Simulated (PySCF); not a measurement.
# CoF₆ (-2): ligand-field states, part 2 of 3

PySCF 2.14.0. Atoms count from 0. The steps go on from the part before.

## 4. Ligand-field states: state-averaged CASSCF (axial bond length × 0.95) in water

What the job is given:

```
{"job": {"kind": "lf", "basis": {"metal": "x2c-TZVPall", "ligand": "x2c-SVPall"}, "nevpt": true, "solvent": "water", "reuse": true}, "charge": -2, "metal": "Co", "open_shell": "d5"}
Co     0.000000     0.000000     0.000000
F      0.000000     0.000000     1.738500
F      0.000000     0.000000    -1.738500
F      1.830000     0.000000     0.000000
F     -1.830000     0.000000     0.000000
F      0.000000     1.830000     0.000000
F     -0.000000    -1.830000     0.000000
```

Level: state-averaged CASSCF of the metal d shell, SC-NEVPT2 on the averaged canonical orbitals, state-interaction spin-orbit coupling.

Standard output:

```text
basis functions 132, electrons 83, active (5e, 5o)
start from the orbitals of the previous structure
stage 1: DIIS on the effective Fock matrix, level shift 0.30
cycle   1  E = -1987.7005994977  dE = -1.988e+03  max|g| = 2.871e+00
cycle   2  E = -1988.5025218873  dE = -8.019e-01  max|g| = 1.952e-01
cycle   3  E = -1988.4792237429  dE =  2.330e-02  max|g| = 1.375e-01
cycle   4  E = -1988.4647675758  dE =  1.446e-02  max|g| = 1.505e-01
cycle   5  E = -1988.5061576727  dE = -4.139e-02  max|g| = 9.803e-02
cycle   6  E = -1988.5515147493  dE = -4.536e-02  max|g| = 4.967e-02
cycle   7  E = -1988.5081273388  dE =  4.339e-02  max|g| = 1.706e-01
cycle   8  E = -1988.2886338883  dE =  2.195e-01  max|g| = 5.125e-01
cycle   9  E = -1987.6692177441  dE =  6.194e-01  max|g| = 1.010e+00
cycle  10  E = -1986.7898053810  dE =  8.794e-01  max|g| = 1.409e+00
cycle  11  E = -1986.1363923710  dE =  6.534e-01  max|g| = 1.751e+00
cycle  12  E = -1985.7412257634  dE =  3.952e-01  max|g| = 1.935e+00
cycle  13  E = -1985.4622168823  dE =  2.790e-01  max|g| = 2.048e+00
cycle  14  E = -1985.2184878369  dE =  2.437e-01  max|g| = 2.130e+00
cycle  15  E = -1985.0715038116  dE =  1.470e-01  max|g| = 2.191e+00
stage 2: quasi-Newton rotations from the point of smallest gradient
cycle  17  E = -1988.5578263106  dE = -6.312e-03  max|g| = 4.105e-02
cycle  18  E = -1988.5603398730  dE = -2.514e-03  max|g| = 2.364e-02
cycle  19  E = -1988.5608384448  dE = -4.986e-04  max|g| = 1.545e-02
cycle  20  E = -1988.5611170248  dE = -2.786e-04  max|g| = 1.617e-03
cycle  21  E = -1988.5611237673  dE = -6.742e-06  max|g| = 6.920e-04
cycle  22  E = -1988.5611245934  dE = -8.261e-07  max|g| = 9.760e-05
cycle  23  E = -1988.5611246150  dE = -2.159e-08  max|g| = 4.905e-05
cycle  24  E = -1988.5611246180  dE = -3.036e-09  max|g| = 1.163e-05
cycle  25  E = -1988.5611246182  dE = -1.996e-10  max|g| = 2.503e-06
converged average energy = -1988.5611246182

 mult deg   label        CASSCF/cm-1   NEVPT2/cm-1
   2   2   2Eg                 0.0           0.0
   2   1   2B2g              450.5        1657.7
   6   1   6A1g           -17891.5       11038.0
   4   2   4Eg             -3342.2       11083.1
   4   1   4A2g             -718.0       13249.5
   4   1   4B2g             2977.4       15917.0
   4   2   4Eg              6796.7       21845.0
   2   2   2Eg             10962.2       25222.7
   2   1   2A2g            13280.0       27168.4
   2   1   2B1g            13119.8       27749.1
   2   2   2Eg             14918.7       29468.4
   2   1   2B2g            16923.9       30964.5
   2   1   2A1g            18275.0       32062.5
   2   1   2B1g            18680.7       33428.6
   2   1   2A2g            22424.9       34683.8
   4   1   4B1g            12542.9       37172.6
   2   1   2B2g            25279.3       37355.9
   4   1   4A1g            11652.6       37555.0
   4   1   4A1g            13215.6       38369.4
   2   2   2Eg             25669.1       39851.6
   4   2   4Eg             19088.4       43030.2
   4   1   4B2g            18727.0       43283.8
   4   1   4B1g            20204.5       44006.2
   4   1   4A1g            20604.5       44449.0
   2   2   2Eg             27879.4       45752.1
   2   1   2A1g            32625.0       47302.5
   2   2   2Eg             29940.2       48336.0
   2   1   2B1g            27718.5       48801.3
   2   1   2A1g            24995.1       49422.7
   2   1   2A1g            28874.7       50965.7
   4   1   4B1g            32841.2       52006.8
   2   1   2B2g            30006.1       52658.3
   2   1   2B1g            35803.5       55608.2
   2   1   2A2g            34955.8       56125.0
   2   1   2A1g            36112.6       56747.9
   4   1   4A2g            30958.3       57699.5
   2   2   2Eg             36343.9       57809.0
   4   2   4Eg             31834.5       57910.4
   2   1   2B2g            38018.9       59079.1
   2   2   2Eg             39085.8       60334.4
   2   1   2B1g            39029.2       61051.3
   2   2   2Eg             40583.6       61642.0
   2   1   2A1g            44020.2       61706.3
   2   1   2A2g            41352.9       63564.8
   2   1   2A1g            48820.9       68342.3
   4   1   4A2g            41607.2       68713.0
   4   2   4Eg             42608.5       69979.9
   2   1   2B1g            48362.6       70154.7
   2   2   2Eg             48631.4       72123.5
   2   1   2A2g            49416.8       72860.9
   2   1   2B1g            60618.2       73687.6
   2   1   2B2g            49427.9       74235.6
   2   2   2Eg             50530.8       75143.6
   4   2   4Eg             48176.3       76480.2
   2   1   2A1g            64038.6       78506.7
   2   1   2A2g            52546.6       80775.4
   4   1   4B2g            52412.6       81263.1
   2   2   2Eg             53581.0       82217.2
   2   1   2B1g            55642.8       84385.0
   2   2   2Eg             64186.0       84483.1

spin-orbit levels / cm-1
      0.00  x2  2Eg 0.95 2B2g 0.05
    816.24  x2  2Eg 1.00
   2218.59  x2  2B2g 0.95 2Eg 0.05
  10755.01  x2  4Eg 0.54 6A1g 0.45
  10945.20  x2  6A1g 0.53 4Eg 0.46
  11070.85  x2  6A1g 0.62 4Eg 0.35 4A2g 0.03
  11738.43  x2  4Eg 0.98
  12032.78  x2  4Eg 0.66 6A1g 0.31
  12046.13  x2  4Eg 0.53 6A1g 0.43 4A2g 0.03
  12208.19  x2  6A1g 0.54 4Eg 0.46
  13873.91  x2  4A2g 0.95 6A1g 0.04
  13893.80  x2  4A2g 0.94 6A1g 0.06
  16425.94  x2  4B2g 1.00
  16435.90  x2  4B2g 0.99
  22268.32  x2  4Eg 1.00
  22321.57  x2  4Eg 1.00
  22369.68  x2  4Eg 1.00
  22416.55  x2  4Eg 0.99
  25519.64  x2  2Eg 0.99
  25857.79  x2  2Eg 0.98
  27659.36  x2  2A2g 0.98
  28269.27  x2  2B1g 0.99
  29954.89  x2  2Eg 0.99
  29986.07  x2  2Eg 0.99
  31469.64  x2  2B2g 0.99
  32581.86  x2  2A1g 1.00
  33943.16  x2  2B1g 1.00
  35150.85  x2  2A2g 0.99
  37486.97  x2  4B1g 0.59 2B2g 0.40
  37702.79  x2  4B1g 1.00
```

Wall time 9.7 s (1 thread of Arm Neoverse V1, shared host); peak memory 0.33 GiB.

Warnings kept with the result: strongly covalent, metal-shell active space is small for this complex.

In short:

```
             quantity     value
spin-orbit constant ζ  534 cm⁻¹
```

Powder susceptibility:

```
T (K)  χT (cm³ K/mol)  μ(eff)
    2           0.645    2.27
   20           0.659    2.30
  100           0.723    2.40
  300           0.863    2.63
```

## 5. Ligand-field states: state-averaged CASSCF (axial bond length × 1.05) in water

Settings changed since step 4:

```diff
@@ -2,4 +2,4 @@
 Co     0.000000     0.000000     0.000000
-F      0.000000     0.000000     1.738500
-F      0.000000     0.000000    -1.738500
+F      0.000000     0.000000     1.921500
+F      0.000000     0.000000    -1.921500
 F      1.830000     0.000000     0.000000
```

Level: state-averaged CASSCF of the metal d shell, SC-NEVPT2 on the averaged canonical orbitals, state-interaction spin-orbit coupling.

Standard output:

```text
basis functions 132, electrons 83, active (5e, 5o)
start from the orbitals of the previous structure
stage 1: DIIS on the effective Fock matrix, level shift 0.30
cycle   1  E = -1987.1923200137  dE = -1.987e+03  max|g| = 3.769e+00
cycle   2  E = -1988.4690678631  dE = -1.277e+00  max|g| = 3.368e-01
cycle   3  E = -1988.4084280543  dE =  6.064e-02  max|g| = 2.633e-01
cycle   4  E = -1988.4032284847  dE =  5.200e-03  max|g| = 1.574e-01
cycle   5  E = -1988.4391081192  dE = -3.588e-02  max|g| = 2.823e-01
cycle   6  E = -1988.4983181484  dE = -5.921e-02  max|g| = 1.969e-01
cycle   7  E = -1988.5321587846  dE = -3.384e-02  max|g| = 1.282e-01
cycle   8  E = -1988.5429256765  dE = -1.077e-02  max|g| = 7.140e-02
cycle   9  E = -1988.5272110080  dE =  1.571e-02  max|g| = 1.101e-01
cycle  10  E = -1988.3584922434  dE =  1.687e-01  max|g| = 2.460e-01
cycle  11  E = -1988.1022232172  dE =  2.563e-01  max|g| = 5.389e-01
cycle  12  E = -1987.7554725127  dE =  3.468e-01  max|g| = 8.072e-01
cycle  13  E = -1987.4299013506  dE =  3.256e-01  max|g| = 1.041e+00
cycle  14  E = -1987.2184007864  dE =  2.115e-01  max|g| = 1.142e+00
cycle  15  E = -1987.0925025237  dE =  1.259e-01  max|g| = 1.188e+00
stage 2: quasi-Newton rotations from the point of smallest gradient
cycle  17  E = -1988.5548861995  dE = -1.196e-02  max|g| = 5.822e-02
cycle  18  E = -1988.5550176726  dE = -1.315e-04  max|g| = 4.767e-02
cycle  19  E = -1988.5582278077  dE = -3.210e-03  max|g| = 1.168e-02
cycle  20  E = -1988.5582880793  dE = -6.027e-05  max|g| = 1.823e-03
cycle  21  E = -1988.5582958475  dE = -7.768e-06  max|g| = 7.903e-04
cycle  22  E = -1988.5582968912  dE = -1.044e-06  max|g| = 3.532e-04
cycle  23  E = -1988.5582970085  dE = -1.174e-07  max|g| = 6.908e-05
cycle  24  E = -1988.5582970175  dE = -9.002e-09  max|g| = 3.317e-05
cycle  25  E = -1988.5582970187  dE = -1.151e-09  max|g| = 8.142e-06
converged average energy = -1988.5582970187

 mult deg   label        CASSCF/cm-1   NEVPT2/cm-1
   2   1   2B2g                0.0           0.0
   2   2   2Eg               187.7        1289.3
   6   1   6A1g           -23010.6       10408.0
   4   1   4A2g            -6399.2       10898.7
   4   2   4Eg             -4841.6       12052.0
   4   2   4Eg              1583.3       18860.0
   4   1   4B2g             3835.7       22812.9
   2   1   2A2g             7612.1       24829.4
   2   2   2Eg              9283.8       26100.6
   2   1   2B1g            10375.1       27818.1
   2   1   2B2g            11640.2       29391.9
   2   2   2Eg             13197.2       30631.4
   2   1   2A1g            15126.5       33374.7
   2   1   2B1g            15926.8       33455.4
   4   1   4B1g             7289.2       36228.5
   4   1   4A1g             6223.7       36424.1
   2   2   2Eg             20510.6       36985.7
   4   1   4A1g             7838.6       37091.7
   2   1   2A2g            22767.6       40717.8
   4   1   4B2g            14391.7       42178.9
   4   2   4Eg             13978.2       42315.0
   2   2   2Eg             22796.8       42893.6
   4   1   4B1g            15067.8       43423.2
   4   1   4A1g            15483.2       43686.7
   2   1   2B2g            26387.0       44719.7
   2   1   2A1g            28708.9       47178.0
   2   2   2Eg             24790.0       47770.2
   2   1   2A1g            23245.2       48592.2
   2   1   2A1g            19685.7       48625.4
   4   1   4B1g            26506.9       49509.5
   2   1   2B2g            23797.1       49677.3
   2   1   2B1g            24115.0       50259.4
   2   1   2A1g            31133.3       54745.3
   2   1   2B1g            30803.9       55934.3
   2   1   2A2g            30411.0       56057.1
   2   2   2Eg             31287.1       56729.4
   4   1   4A2g            26517.7       57631.8
   4   2   4Eg             25638.5       57711.7
   2   2   2Eg             33475.3       58025.2
   2   1   2B2g            33664.1       58178.3
   2   1   2B1g            33801.7       59938.8
   2   1   2A1g            39608.5       60932.1
   2   2   2Eg             35099.3       61099.5
   2   1   2A2g            35761.1       61345.2
   4   2   4Eg             35937.1       66631.5
   2   1   2B1g            42548.6       67360.8
   4   1   4A2g            37110.5       68583.7
   2   1   2A1g            43308.6       68661.0
   2   1   2A2g            43321.1       70807.7
   2   2   2Eg             43397.8       72174.5
   4   1   4B2g            40030.2       72351.1
   2   1   2A1g            56469.4       72777.4
   2   1   2B2g            44665.7       73854.4
   2   2   2Eg             44118.5       74094.3
   4   2   4Eg             43806.5       76805.5
   2   2   2Eg             46217.9       77788.5
   2   1   2B1g            59040.1       79931.4
   2   1   2A2g            47012.5       80563.8
   2   1   2B1g            49061.8       82201.5
   2   1   2B1g            59783.2       82713.0

spin-orbit levels / cm-1
      0.00  x2  2B2g 0.85 2Eg 0.15
   1377.25  x2  2Eg 0.85 2B2g 0.15
   1809.62  x2  2Eg 1.00
  10182.23  x2  6A1g 0.68 4A2g 0.27 4Eg 0.05
  10255.81  x2  6A1g 0.73 4A2g 0.20 4Eg 0.06
  10397.83  x2  6A1g 0.88 4Eg 0.12
  11411.63  x2  4A2g 0.79 6A1g 0.18
  11506.85  x2  4A2g 0.72 6A1g 0.26
  12264.78  x2  4Eg 0.99
  12406.25  x2  4Eg 0.94 6A1g 0.06
  12495.13  x2  4Eg 0.91 6A1g 0.09
  12616.84  x2  4Eg 0.88 6A1g 0.12
  18987.00  x2  4Eg 1.00
  19064.79  x2  4Eg 1.00
  19146.76  x2  4Eg 1.00
  19234.31  x2  4Eg 1.00
  23048.21  x2  4B2g 0.99
  23049.88  x2  4B2g 1.00
  25013.71  x2  2A2g 0.97
  26186.49  x2  2Eg 0.99
  26481.98  x2  2Eg 0.97
  28083.61  x2  2B1g 0.99
  29637.91  x2  2B2g 0.99
  30818.29  x2  2Eg 0.99
  30924.10  x2  2Eg 0.99
  33630.65  x2  2A1g 1.00
  33710.76  x2  2B1g 1.00
  36444.84  x2  4B1g 0.91 2Eg 0.07
  36475.59  x2  4B1g 0.85 4A1g 0.08 2Eg 0.07
  36594.04  x2  4A1g 0.77 4B1g 0.12 2Eg 0.11
```

Run time: 9.7 s. Hardware: 1 thread of Arm Neoverse V1, shared host; peak memory 0.33 GiB.

Warnings kept with the result: strongly covalent, metal-shell active space is small for this complex.

From this job:

```
             quantity     value
spin-orbit constant ζ  531 cm⁻¹
```

Powder susceptibility:

```
T (K)  χT (cm³ K/mol)  μ(eff)
    2           0.612    2.21
   20           0.621    2.23
  100           0.665    2.31
  300           0.773    2.49
```

(Part 2 of 3 ends here.)
